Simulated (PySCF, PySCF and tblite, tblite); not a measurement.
# C₆H₇NSe: a path driven as rotation about a bond, and NMR exchange, part 2 of 2

PySCF and tblite. Atoms count from 0. The steps go on from the part before.

## 8. Shieldings, saddle of leg 1: PBE0/pcSseg-1 in dichloromethane

The job: settings as JSON, then the geometry in Å.

```
{"job": {"kind": "nmr", "xc": "PBE0", "basis": "pcSseg-1", "solvent": "dichloromethane", "pop": false}, "charge": 0, "multiplicity": 1}
C      2.920439    -0.040821     0.646749
C      2.011513    -0.392554    -0.064173
C      0.934076    -0.782204    -0.866175
Se     1.157660    -1.762698    -2.332808
N     -0.356355    -0.374172    -0.468080
C     -0.899388    -1.073481     0.674949
C     -0.677727     0.956527    -0.678808
C     -1.586626     1.664481    -0.020437
H      3.723447     0.258839     1.253482
H     -0.610332    -2.122626     0.610893
H     -0.542339    -0.661925     1.626941
H     -1.986427    -1.008544     0.639969
H     -0.134458     1.389398    -1.509556
H     -2.147380     1.278781     0.810670
H     -1.806103     2.670999    -0.323615
```

The log of the run:

```text
coarse grid: 60840 points
cycle   1  E = -2688.0331314518  dE =  2.395e-01  |g| = 7.910e-01  |ddm| = 4.000e+00
cycle   2  E = -2687.9498740492  dE =  8.326e-02  |g| = 8.216e-01  |ddm| = 1.218e+00
cycle   3  E = -2688.0620593260  dE = -1.122e-01  |g| = 4.051e-01  |ddm| = 1.067e+00
cycle   4  E = -2688.1014754747  dE = -3.942e-02  |g| = 1.020e-01  |ddm| = 4.367e-01
cycle   5  E = -2688.1036679244  dE = -2.192e-03  |g| = 2.647e-02  |ddm| = 1.041e-01
cycle   6  E = -2688.1038111322  dE = -1.432e-04  |g| = 9.853e-03  |ddm| = 2.686e-02
cycle   7  E = -2688.1038339166  dE = -2.278e-05  |g| = 2.295e-03  |ddm| = 1.317e-02
cycle   8  E = -2688.1038352813  dE = -1.365e-06  |g| = 8.322e-04  |ddm| = 3.383e-03
final grid: 128920 points
cycle   9  E = -2688.1038355675  dE =  2.343e-07  |g| = 1.318e-03  |ddm| = 2.311e-03
cycle  10  E = -2688.1038347092  dE =  8.583e-07  |g| = 2.270e-03  |ddm| = 3.120e-03
cycle  11  E = -2688.1038359891  dE = -1.280e-06  |g| = 2.562e-04  |ddm| = 1.947e-03
cycle  12  E = -2688.1038360051  dE = -1.604e-08  |g| = 4.378e-05  |ddm| = 2.344e-04
cycle  13  E = -2688.1038360056  dE = -4.638e-10  |g| = 5.496e-06  |ddm| = 4.720e-05
converged SCF energy = -2688.1038360056

GIAO shielding tensors (ppm)
atom      isotropic    diamagn.    paramagn.     s11        s22        s33       span
  0 C       85.245     255.676    -170.431     21.593     52.005    182.138    160.545
  1 C       93.068     255.869    -162.802     -6.928      0.245    285.885    292.813
  2 C      -71.211     246.804    -318.016   -293.049    -34.339    113.755    406.804
  3 Se   -1104.203    2996.461   -4100.664  -4004.849   -894.442   1586.682   5591.531
  4 N      126.641     329.344    -202.703     77.588    116.554    185.782    108.194
  5 C      149.776     247.079     -97.303    119.227    147.820    182.280     63.053
  6 C       40.685     253.142    -212.456    -70.200     55.844    136.412    206.612
  7 C       99.818     255.778    -155.960     10.499    111.859    177.098    166.599
  8 H       27.121      33.031      -5.910     22.930     23.855     34.578     11.648
  9 H       28.731      29.198      -0.467     24.724     27.525     33.946      9.222
 10 H       28.846      30.482      -1.636     24.910     27.136     34.490      9.580
 11 H       28.321      29.928      -1.607     25.072     25.836     34.054      8.982
 12 H       25.268      30.600      -5.332     22.414     24.403     28.987      6.573
 13 H       27.453      32.287      -4.834     24.745     25.617     31.998      7.253
 14 H       27.308      29.244      -1.936     25.554     25.744     30.626      5.072
```

Wall time 38 s (1 thread of Arm Neoverse V2, shared host); peak memory 0.97 GiB.

Key values: HOMO -6.14 eV, LUMO -3.35 eV; dipole 2.98 D.

Orbitals, density, ELF and potential are computed afterwards from the orbital file.

Frontier orbitals at PBE0/pcSseg-1, with the share of their density that lies nearest to each atom:

```csv
orbital,energy (eV),lies on
HOMO,-6.14,N4 32 %; C7 25 %; Se3 15 %
LUMO,-3.35,Se3 40 %; C2 31 %; C0 16 %
```

ELF in a plane through or near 6 of the atoms.

Ten even steps from ' ' (0.00) to '@' (1.00):
```
                                                        
                                                        
                                                        
                                      ....              
                                    ==%%@@**            
            ..------::      ......--%%@@@@@@**          
          ::==++++++==..    --====++%%@@@@@@++          
        ::==**##%%%%##==    ++##%%**..**%%++..          
        ::++##%%%%++**==    ==**%%**==::++::            
        ::++##%%**==--++..==**==--==**%%##--            
        ..--++####**##==..++##--    --****::            
          ..::--====--..  ==%%**--..                    
                  ..      ==::--%%@@##..                
                      ..%%@@##**@@@@@@%%                
                      **@@@@@@**%%@@@@%%                
                      ##@@@@@@::::**++..                
                      ::%%@@**                          
                                                        
                                                        
                                                        
```
The map spans 11.9 Å across and 9.7 Å up, centred on the molecule. Atoms in the plane (x, y in Å): C1 (-2.0, 0.4), C5 (0.4, -1.4), C7 (2.1, 1.0), H9 (-0.2, -2.3), H11 (1.5, -1.7), H14 (2.7, 1.9).

On the surface of density 0.002 e/bohr³ the electrostatic potential runs from -1.27 V near N4 to 2.09 V near H8.

## 9. Shieldings, end: PBE0/pcSseg-1 in dichloromethane

The job: settings as JSON, then the geometry in Å.

```
{"job": {"kind": "nmr", "xc": "PBE0", "basis": "pcSseg-1", "solvent": "dichloromethane", "pop": false}, "charge": 0, "multiplicity": 1}
C      2.934831    -1.504173     0.568128
C      2.057490    -0.879178     0.029418
C      1.140846    -0.128659    -0.730527
Se     1.727990     0.408860    -2.355783
N     -0.077145     0.130550    -0.207365
C     -0.435136    -0.360416     1.105100
C     -1.020520     0.868672    -0.900610
C     -2.237489     1.175381    -0.468380
H      3.687160    -2.051136     1.053955
H      0.396050    -0.917718     1.531468
H     -0.678146     0.477574     1.761800
H     -1.304757    -1.016838     1.031036
H     -0.682657     1.199295    -1.872674
H     -2.632679     0.878180     0.486269
H     -2.890022     1.757163    -1.092416
```

The log of the run:

```text
coarse grid: 60840 points
cycle   1  E = -2688.0660334597  dE =  2.838e-01  |g| = 7.790e-01  |ddm| = 3.941e+00
cycle   2  E = -2687.9536706545  dE =  1.124e-01  |g| = 8.814e-01  |ddm| = 1.347e+00
cycle   3  E = -2688.1039210679  dE = -1.503e-01  |g| = 3.874e-01  |ddm| = 1.165e+00
cycle   4  E = -2688.1381423674  dE = -3.422e-02  |g| = 8.406e-02  |ddm| = 4.009e-01
cycle   5  E = -2688.1393381157  dE = -1.196e-03  |g| = 3.866e-02  |ddm| = 8.139e-02
cycle   6  E = -2688.1396677328  dE = -3.296e-04  |g| = 9.114e-03  |ddm| = 3.315e-02
cycle   7  E = -2688.1396867350  dE = -1.900e-05  |g| = 2.528e-03  |ddm| = 1.230e-02
cycle   8  E = -2688.1396881845  dE = -1.449e-06  |g| = 8.559e-04  |ddm| = 2.728e-03
final grid: 128920 points
cycle   9  E = -2688.1396704959  dE =  2.080e-07  |g| = 1.346e-03  |ddm| = 3.353e-03
cycle  10  E = -2688.1396698511  dE =  6.448e-07  |g| = 2.123e-03  |ddm| = 3.321e-03
cycle  11  E = -2688.1396709235  dE = -1.072e-06  |g| = 2.159e-04  |ddm| = 2.092e-03
cycle  12  E = -2688.1396709348  dE = -1.124e-08  |g| = 3.733e-05  |ddm| = 2.056e-04
cycle  13  E = -2688.1396709351  dE = -3.438e-10  |g| = 7.183e-06  |ddm| = 3.663e-05
converged SCF energy = -2688.1396709351

GIAO shielding tensors (ppm)
atom      isotropic    diamagn.    paramagn.     s11        s22        s33       span
  0 C       69.526     256.728    -187.202      8.366     47.333    152.879    144.513
  1 C      104.965     251.736    -146.771     -5.898     13.888    306.905    312.803
  2 C      -12.933     246.343    -259.275   -177.884     30.733    108.353    286.237
  3 Se     776.600    2996.447   -2219.847   -231.422    802.261   1758.962   1990.384
  4 N       52.242     330.892    -278.650   -106.315     70.102    192.939    299.254
  5 C      147.154     248.156    -101.002    126.035    135.072    180.356     54.321
  6 C       45.944     249.633    -203.689    -69.222     62.328    144.727    213.950
  7 C       77.618     255.577    -177.959    -17.800     77.000    173.656    191.456
  8 H       26.444      33.280      -6.836     22.397     23.802     33.134     10.737
  9 H       26.637      30.162      -3.525     20.725     28.571     30.614      9.889
 10 H       28.303      30.413      -2.110     24.481     26.138     34.290      9.808
 11 H       28.313      30.390      -2.077     24.509     26.116     34.314      9.806
 12 H       22.673      29.826      -7.152     16.093     20.672     31.255     15.161
 13 H       26.376      31.394      -5.018     23.760     24.250     31.118      7.357
 14 H       26.306      27.484      -1.179     24.312     25.072     29.532      5.220
```

Run time: 31 s. Hardware: 1 thread of Arm Neoverse V2, shared host; peak memory 0.99 GiB.

This run: HOMO -6.16 eV, LUMO -2.44 eV; dipole 6.19 D.

## 10. Single-point energy: PBE0/pcSseg-1 in dichloromethane

The job: settings as JSON, then the geometry in Å.

```
{"job": {"kind": "sp", "xc": "PBE0", "basis": "pcSseg-1", "solvent": "dichloromethane", "pop": false}, "charge": 0, "multiplicity": 1}
C      2.902008    -0.043888     0.642986
C      1.981153    -0.382450    -0.058845
C      0.928827    -0.790151    -0.883137
Se     1.250022    -1.761290    -2.353144
N     -0.356668    -0.384528    -0.480381
C     -0.942857     0.678128    -1.266216
C     -1.170757    -1.348950     0.089719
C     -2.496534    -1.332856     0.146275
H      3.701942     0.252178     1.255457
H     -0.161678     1.390841    -1.530450
H     -1.409374     0.302743    -2.185092
H     -1.693212     1.188246    -0.663958
H     -0.607124    -2.148635     0.554095
H     -3.098744    -0.566131    -0.304569
H     -3.019922    -2.106886     0.675565
```

The log of the run:

```text
coarse grid: 60840 points
cycle   1  E = -2688.0321080564  dE =  2.346e-01  |g| = 7.915e-01  |ddm| = 3.998e+00
cycle   2  E = -2687.9442313803  dE =  8.788e-02  |g| = 8.334e-01  |ddm| = 1.194e+00
cycle   3  E = -2688.0624133653  dE = -1.182e-01  |g| = 4.028e-01  |ddm| = 1.078e+00
cycle   4  E = -2688.1012711885  dE = -3.886e-02  |g| = 1.031e-01  |ddm| = 4.349e-01
cycle   5  E = -2688.1035405491  dE = -2.269e-03  |g| = 2.643e-02  |ddm| = 1.009e-01
cycle   6  E = -2688.1036852374  dE = -1.447e-04  |g| = 9.643e-03  |ddm| = 2.760e-02
cycle   7  E = -2688.1037068827  dE = -2.165e-05  |g| = 2.454e-03  |ddm| = 1.190e-02
cycle   8  E = -2688.1037084825  dE = -1.600e-06  |g| = 8.862e-04  |ddm| = 3.537e-03
final grid: 128920 points
cycle   9  E = -2688.1037400978  dE =  2.695e-07  |g| = 1.406e-03  |ddm| = 2.622e-03
cycle  10  E = -2688.1037390620  dE =  1.036e-06  |g| = 2.455e-03  |ddm| = 3.165e-03
cycle  11  E = -2688.1037405750  dE = -1.513e-06  |g| = 3.110e-04  |ddm| = 2.050e-03
cycle  12  E = -2688.1037405985  dE = -2.352e-08  |g| = 5.025e-05  |ddm| = 2.730e-04
cycle  13  E = -2688.1037405992  dE = -6.694e-10  |g| = 6.833e-06  |ddm| = 5.444e-05
converged SCF energy = -2688.1037405992
```

Run time: 16 s. Hardware: 1 thread of Arm Neoverse V2, shared host; peak memory 0.79 GiB.

This run: HOMO -6.15 eV, LUMO -3.39 eV; dipole 2.48 D.

## 11. Barriers, rates and exchange

The job: settings as JSON, then the geometry in Å.

```
{"job": {"smiles": "C#CC(=[Se])N(C)C=C", "charge": 0, "mult": 1, "motion": "rotation", "what": "amide", "atoms": [2, 4], "drives": [{"terms": [["t", [1, 2, 4, 5], 0.25], ["t", [1, 2, 4, 6], 0.25], ["t", [3, 2, 4, 5], 0.25], ["t", [3, 2, 4, 6], 0.25]], "by": 180, "n": 12}], "flip": [2, 4], "study": "path", "level": {"kind": "nmr", "xc": "PBE0", "basis": "pcSseg-1", "solvent": "dichloromethane"}, "fields": [80, 90, 700], "first": 0, "seed": 883, "kind": "path"}, "charge": 0, "multiplicity": 1}
C      3.189969     0.459231    -0.381896
C      2.144232    -0.126831    -0.269005
C      1.012650    -0.956498    -0.149818
Se     1.330653    -2.735782    -0.232703
N     -0.199185    -0.384258     0.013186
C     -1.393504    -1.181105     0.146228
C     -0.330189     0.995183     0.057959
C     -1.469801     1.659638     0.216547
H      4.088634     0.992529    -0.478162
H     -1.134015    -2.236574     0.091344
H     -1.869551    -0.981506     1.107516
H     -2.091414    -0.943823    -0.658207
H      0.605942     1.524747    -0.051266
H     -2.429069     1.189486     0.329868
H     -1.459764     2.733550     0.236496
```

The log of the run:

```text
stationary points (kcal/mol above the start)
  n  kind          group   xTB      DFT    lowest mode
  0  minimum      Cs       0.00     0.00      52.5
  1  saddle       C1      19.12    22.86    -146.4
  2  saddle       C1      19.52    22.95    -160.2
  3  minimum      Cs       0.80     0.40      60.4

GFN2-xTB energies: T/K, barrier G, reaction G (kcal/mol), k forward, k back (1/s)
 150.00    18.25     0.74   2.13e-14   2.58e-13
 200.00    18.27     0.74   1.29e-07   8.33e-07
 250.00    18.30     0.74    0.00157    0.00694
 298.15    18.34     0.74      0.696       2.41
 350.00    18.39     0.73       76.5        220
 400.00    18.45     0.73   2.26e+03   5.68e+03
 500.00    18.59     0.73   2.63e+05   5.46e+05

PBE0/pcSseg-1 + D3(BJ), IEF-PCM dichloromethane energies: T/K, barrier G, reaction G (kcal/mol), k forward, k back (1/s)
 150.00    21.99     0.35   1.08e-19   3.44e-19
 200.00    22.01     0.34   1.41e-11   3.36e-11
 250.00    22.05     0.34   1.08e-06   2.15e-06
 298.15    22.09     0.34    0.00157    0.00278
 350.00    22.14     0.34      0.428      0.693
 400.00    22.20     0.33       24.2       36.9
 500.00    22.34     0.33      7e+03   9.73e+03
```

Barriers by level (kcal/mol; entropies in cal/(mol K)). Zero-point and thermal terms come from xTB in every row. ΔG‡ leaves symmetry out; the rate counts equivalent paths (a factor of 2) and all 2 saddles; effective ΔG‡, where given, is the barrier that would give that rate by Eyring's equation alone:

```csv
level,ΔE‡,with zero-point,ΔH‡,ΔS‡,ΔG‡ (298 K),ΔE of reaction,k at 298 K (1/s),effective ΔG‡
GFN2-xTB,19.12,18.21,17.97,-1.2,18.34,0.80,0.7,17.67
"PBE0/pcSseg-1 + D3(BJ), IEF-PCM dichloromethane",22.86,21.95,21.72,-1.2,22.09,0.40,0.0016,21.28
```

Sites that the driver pairs across this motion, and where their lines would merge (no couplings; faster rotations or exchange between molecules can average them sooner):

```csv
nucleus,sites: shielding (ppm),proton frequency (MHz),spread (Hz),coalescence (K),lines at 298 K
⁷⁷Se,Se3: 717; Se3 (end): 777,700,7959,511,–
¹³C,C5: 151.1; C5 (end): 147.2,700,691,460,–
¹³C,C7: 81.2; C7 (end): 77.6,700,638,458,–
¹H,H12: 23.47; H12 (end): 22.67,700,556,456,–
¹³C,C6: 43.7; C6 (end): 45.9,700,390,449,–
¹⁵N,N4: 48.5; N4 (end): 52.2,700,267,442,–
¹³C,C1: 106.3; C1 (end): 105.0,700,238,440,–
¹³C,C0: 68.3; C0 (end): 69.5,700,209,438,–
```

Rows that set an atom against itself at the end compare its shielding in the two forms.

## 12. Outcome

What follows sums up all 2 parts.

```
                                                 quantity                               value
barrier (PBE0/pcSseg-1 + D3(BJ), IEF-PCM dichloromethane)  ΔE‡ 22.9, ΔG‡(298 K) 22.1 kcal/mol
                                       barrier (GFN2-xTB)                   ΔE‡ 19.1 kcal/mol
                                            rate at 298 K                          0.0016 s⁻¹
                                          end of the path         0.4 kcal/mol from the start
```

DFT puts the top 22.9 kcal/mol above the start (xTB: 19.1); the rate from the DFT barrier is 0.0016 s⁻¹ at 298 K. An error of 1.4 kcal/mol changes that rate tenfold.
